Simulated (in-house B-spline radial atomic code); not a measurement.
# Cf⁹⁵⁺: a scan of exact exchange under G0W0, part 2 of 2

Question: is there a share of exact exchange at which G0W0 leaves the highest level of Cf⁹⁵⁺ where the start put it?

An in-house B-spline radial atomic code; all electrons, scalar-relativistic (spin-free one-electron X2C), finite nucleus. Records are in hartree. Earlier steps stand in the parts before.

### 9 The run with 70 % exact exchange

Input settings:

```ini
Z = 98
electrons = 3.0
configuration = [He] 2s1
hamiltonian = x2c
method = pbeh
lmax = 9
exact_exchange_fraction = 0.7
rms_radius = 5.843482606682491
spin_polarised = True
box_radius = 1.3
intervals = 58
```

Main fields:

```text
status: converged
energies [hartree]:
  mean_field: -12608.48282
  exx_total: -12607.30722
  exchange: -100.9962776
  rpa: -0.31234044
  rpa_summed: -0.31202076
  direct_second_order: -0.31462116
  second_order_exchange: 0.18575764
  sosex: 0.18408944
rpa_by_multipole [hartree]: [-0.122403, -0.158078, -0.0199665, -0.00617875, -0.00262206, -0.00131189, -0.000730425, -0.000392389, -0.000220078, -0.000118335]
polarisability [bohr^3: independent particles, RPA]: [8.62143e-06, 8.3063e-06]
gap [hartree]: 176.1188
levels [hartree]:
  - {"name": "2s up", "occ": 1, "e": -1413.418, "sx": -23.69978, "vxc": -21.66304, "sc": -0.1186048, "z": 0.9996885, "qp": -1415.573, "tail": -0.0001412675}
  - {"name": "1s down", "occ": 1, "e": -5515.043, "sx": -86.63762, "vxc": -77.68023, "sc": 0.2047861, "z": 0.9997863, "qp": -5523.795, "tail": -0.0002625714}
  - {"name": "2s down", "occ": 0, "e": -1398.667, "sx": -4.920763, "vxc": -6.877862, "sc": -0.1692565, "z": 0.9996645, "qp": -1396.879, "tail": -0.0001410969}
ion_energies [hartree]:
  mean_field: -11192.84889
  exx_total: -11191.85554
  exchange: -86.72179736
  rpa: -0.23002213
  rpa_summed: -0.2297857
  direct_second_order: -0.23105365
  second_order_exchange: 0.11552668
  sosex: 0.11501228
```

It took 1.8 s on 1 thread of Arm Neoverse N1, shared host; peak memory 0.13 GiB.

Highest level 2s↑: -38461.06 eV in the start, -38519.71 eV after G0W0, weight 1.00.

### 10 The run with 80 % exact exchange

Settings: those of step 9 with these lines changed.

```diff
@@ -6,3 +6,3 @@
 lmax = 9
-exact_exchange_fraction = 0.7
+exact_exchange_fraction = 0.8
 rms_radius = 5.843482606682491
```

Main fields:

```text
status: converged
energies [hartree]:
  mean_field: -12608.10588
  exx_total: -12607.30821
  exchange: -100.9946899
  rpa: -0.31170642
  rpa_summed: -0.31138674
  direct_second_order: -0.31396695
  second_order_exchange: 0.18520925
  sosex: 0.18355971
rpa_by_multipole [hartree]: [-0.122262, -0.157594, -0.0199585, -0.00617743, -0.00262172, -0.00131179, -0.000730396, -0.000392387, -0.000220079, -0.000118335]
polarisability [bohr^3: independent particles, RPA]: [8.55526e-06, 8.24517e-06]
gap [hartree]: 177.6371
levels [hartree]:
  - {"name": "2s up", "occ": 1, "e": -1414.103, "sx": -23.69428, "vxc": -22.34229, "sc": -0.1179992, "z": 0.9996922, "qp": -1415.573, "tail": -0.0001412426}
  - {"name": "1s down", "occ": 1, "e": -5518.04, "sx": -86.63628, "vxc": -80.67439, "sc": 0.2037233, "z": 0.9997879, "qp": -5523.799, "tail": -0.0002624807}
  - {"name": "1s up", "occ": 1, "e": -5522.44, "sx": -91.65882, "vxc": -85.11884, "sc": 2.21243, "z": 0.8630967, "qp": -5526.767, "tail": 0.000600874}
  - {"name": "2s down", "occ": 0, "e": -1398.028, "sx": -4.913326, "vxc": -6.229835, "sc": -0.1684442, "z": 0.9996685, "qp": -1396.88, "tail": -0.0001410425}
ion_energies [hartree]:
  mean_field: -11192.52947
  exx_total: -11191.8564
  exchange: -86.72045305
  rpa: -0.2298363
  rpa_summed: -0.22959985
  direct_second_order: -0.23086581
  second_order_exchange: 0.11543276
  sosex: 0.11491936
```

Wall time 1.8 s (1 thread of Arm Neoverse N1, shared host); peak memory 0.13 GiB.

G0W0 moves 2s↑ down by 40.0 eV, to -38519.70 eV.

### 11 The run with 90 % exact exchange

Settings: those of step 10 with these lines changed.

```diff
@@ -6,3 +6,3 @@
 lmax = 9
-exact_exchange_fraction = 0.8
+exact_exchange_fraction = 0.9
 rms_radius = 5.843482606682491
```

Main fields:

```text
status: converged
energies [hartree]:
  mean_field: -12607.72934
  exx_total: -12607.3088
  exchange: -100.993104
  rpa: -0.31107981
  rpa_summed: -0.31076013
  direct_second_order: -0.31332059
  second_order_exchange: 0.18466854
  sosex: 0.18303723
rpa_by_multipole [hartree]: [-0.122122, -0.157117, -0.0199504, -0.00617611, -0.00262138, -0.00131169, -0.000730366, -0.000392385, -0.000220081, -0.000118335]
polarisability [bohr^3: independent particles, RPA]: [8.49021e-06, 8.18503e-06]
gap [hartree]: 179.1549
levels [hartree]:
  - {"name": "2s up", "occ": 1, "e": -1414.787, "sx": -23.68879, "vxc": -23.02148, "sc": -0.1174014, "z": 0.9996958, "qp": -1415.572, "tail": -0.000141218}
  - {"name": "1s down", "occ": 1, "e": -5521.038, "sx": -86.63494, "vxc": -83.66884, "sc": 0.2026681, "z": 0.9997895, "qp": -5523.802, "tail": -0.0002623917}
  - {"name": "1s up", "occ": 1, "e": -5525.725, "sx": -91.66248, "vxc": -88.40556, "sc": 1.744916, "z": 0.9161508, "qp": -5527.237, "tail": -0.0001931046}
  - {"name": "2s down", "occ": 0, "e": -1397.39, "sx": -4.905899, "vxc": -5.583084, "sc": -0.1676411, "z": 0.9996725, "qp": -1396.881, "tail": -0.0001409885}
ion_energies [hartree]:
  mean_field: -11192.21041
  exx_total: -11191.85691
  exchange: -86.7191105
  rpa: -0.22965079
  rpa_summed: -0.22941432
  direct_second_order: -0.23067828
  second_order_exchange: 0.115339
  sosex: 0.11482661
```

Wall time 1.7 s (1 thread of Arm Neoverse N1, shared host); peak memory 0.13 GiB.

G0W0 moves 2s↑ down by 21.4 eV, to -38519.69 eV.

### 12 The run with 100 % exact exchange

Settings: those of step 11 with these lines changed.

```diff
@@ -6,3 +6,3 @@
 lmax = 9
-exact_exchange_fraction = 0.9
+exact_exchange_fraction = 1.0
 rms_radius = 5.843482606682491
```

Main fields:

```text
status: converged
energies [hartree]:
  mean_field: -12607.3532
  exx_total: -12607.30899
  exchange: -100.99152
  rpa: -0.31046043
  rpa_summed: -0.31014075
  direct_second_order: -0.31268189
  second_order_exchange: 0.1841353
  sosex: 0.1825218
rpa_by_multipole [hartree]: [-0.121982, -0.156647, -0.0199424, -0.00617479, -0.00262104, -0.00131159, -0.000730336, -0.000392382, -0.000220083, -0.000118336]
polarisability [bohr^3: independent particles, RPA]: [8.42625e-06, 8.12586e-06]
gap [hartree]: 180.6723
levels [hartree]:
  - {"name": "2s up", "occ": 1, "e": -1415.472, "sx": -23.6833, "vxc": -23.70061, "sc": -0.1168113, "z": 0.9996993, "qp": -1415.572, "tail": -0.0001411937}
  - {"name": "1s down", "occ": 1, "e": -5524.036, "sx": -86.63361, "vxc": -86.66358, "sc": 0.2016203, "z": 0.9997911, "qp": -5523.804, "tail": -0.0002623044}
  - {"name": "1s up", "occ": 1, "e": -5529.01, "sx": -91.66613, "vxc": -91.69272, "sc": 1.448009, "z": 0.94474, "qp": -5527.536, "tail": -0.0002275875}
  - {"name": "2s down", "occ": 0, "e": -1396.753, "sx": -4.898482, "vxc": -4.937605, "sc": -0.166847, "z": 0.9996763, "qp": -1396.88, "tail": -0.0001409347}
ion_energies [hartree]:
  mean_field: -11191.89169
  exx_total: -11191.85708
  exchange: -86.71776972
  rpa: -0.22946559
  rpa_summed: -0.22922911
  direct_second_order: -0.23049108
  second_order_exchange: 0.1152454
  sosex: 0.11473401
```

Run time: 1.7 s. Hardware: 1 thread of Arm Neoverse N1, shared host; peak memory 0.13 GiB.

Highest level 2s↑: -38516.96 eV in the start, -38519.67 eV after G0W0, weight 1.00.

### 13 Comparison

```csv
share,level,mean field (eV),G0W0 (eV),weight,RPA (hartree),RPA+SOSEX (hartree),"α, direct RPA (bohr³)",time,miss (eV)
0.00,2s↑,-38330.55,-38519.81,1.000,-0.31700,-0.12899,8.764e-06,1.9 s,+76.3
0.10,2s↑,-38349.20,-38519.79,1.000,-0.31631,-0.12888,8.695e-06,1.8 s,+76.3
0.20,2s↑,-38367.85,-38519.78,1.000,-0.31563,-0.12878,8.628e-06,1.7 s,+76.3
0.30,2s↑,-38386.49,-38519.76,1.000,-0.31495,-0.12867,8.561e-06,1.8 s,+76.3
0.40,2s↑,-38405.14,-38519.75,1.000,-0.31429,-0.12856,8.496e-06,1.8 s,+76.3
0.50,2s↑,-38423.78,-38519.74,1.000,-0.31363,-0.12846,8.432e-06,1.8 s,+76.2
0.60,2s↑,-38442.42,-38519.72,1.000,-0.31298,-0.12836,8.368e-06,1.7 s,+76.2
0.70,2s↑,-38461.06,-38519.71,1.000,-0.31234,-0.12825,8.306e-06,1.8 s,+76.2
0.80,2s↑,-38479.69,-38519.70,1.000,-0.31171,-0.12815,8.245e-06,1.8 s,+76.2
0.90,2s↑,-38498.33,-38519.69,1.000,-0.31108,-0.12804,8.185e-06,1.7 s,+76.2
1.00,2s↑,-38516.96,-38519.67,1.000,-0.31046,-0.12794,8.126e-06,1.7 s,+76.2
```

The miss is the G0W0 removal energy (the level with its sign changed) less the tabulated theoretical ionisation energy, 38444 eV. Times are single runs on a shared host.

Energy to remove one electron as a difference of total energies (eV), each species on its own start:

```csv
share,mean field,HF functional,RPA,RPA+SOSEX,second order
0.00,38532.4,38516.3,38518.7,38516.7,38516.7
0.10,38530.8,38516.4,38518.7,38516.7,38516.7
0.20,38529.2,38516.4,38518.7,38516.7,38516.7
0.30,38527.6,38516.4,38518.7,38516.7,38516.7
0.40,38526.1,38516.4,38518.7,38516.7,38516.7
0.50,38524.5,38516.4,38518.7,38516.8,38516.8
0.60,38522.9,38516.4,38518.7,38516.8,38516.8
0.70,38521.4,38516.4,38518.6,38516.8,38516.8
0.80,38519.8,38516.4,38518.6,38516.8,38516.8
0.90,38518.2,38516.4,38518.6,38516.8,38516.8
1.00,38516.7,38516.4,38518.6,38516.8,38516.8
```

### 14 Results

What follows sums up all 2 parts.

```
                                          quantity                                                         value
   highest level, mean field (range over the runs)                                     -38516.96 to -38330.55 eV
         highest level, G0W0 (range over the runs)                                     -38519.81 to -38519.67 eV
                            RPA correlation energy                                    -0.3170 to -0.3105 hartree
                                         RPA+SOSEX                                    -0.1290 to -0.1279 hartree
tabulated theoretical ionisation energy (2s shell)  38444 eV (NIST Atomic Spectra Database, ionization energies)
               G0W0 removal energy less that value                                             +76.2 to +76.3 eV
```

What this shows: G0W0 turns a spread of 186 eV among the starts into one of 0.13 eV, 0.072 % of it. Without exact exchange the level is bound too weakly, and G0W0 lowers it by 189 eV. Between 0 and 100 % exact exchange the correction keeps its sign; it is smallest at 100 % (-2.7 eV). RPA gives the most correlation at 0 % exact exchange and the least at 100 % exact exchange (2.1 % apart); over the runs it loosely follows the gap of the start, as smaller excitation energies give more correlation. All runs miss the tabulated theoretical ionisation energy, 38444 eV, by about +76.2 eV (+0.20 %), far more than they differ among themselves. QED terms are left out, and with more than one electron Breit and picture-change terms too; in so highly charged an ion they add to the miss. As differences of total energies the mean miss over the starts is 81 eV for mean field, 75 eV for RPA, 73 eV for RPA+SOSEX.
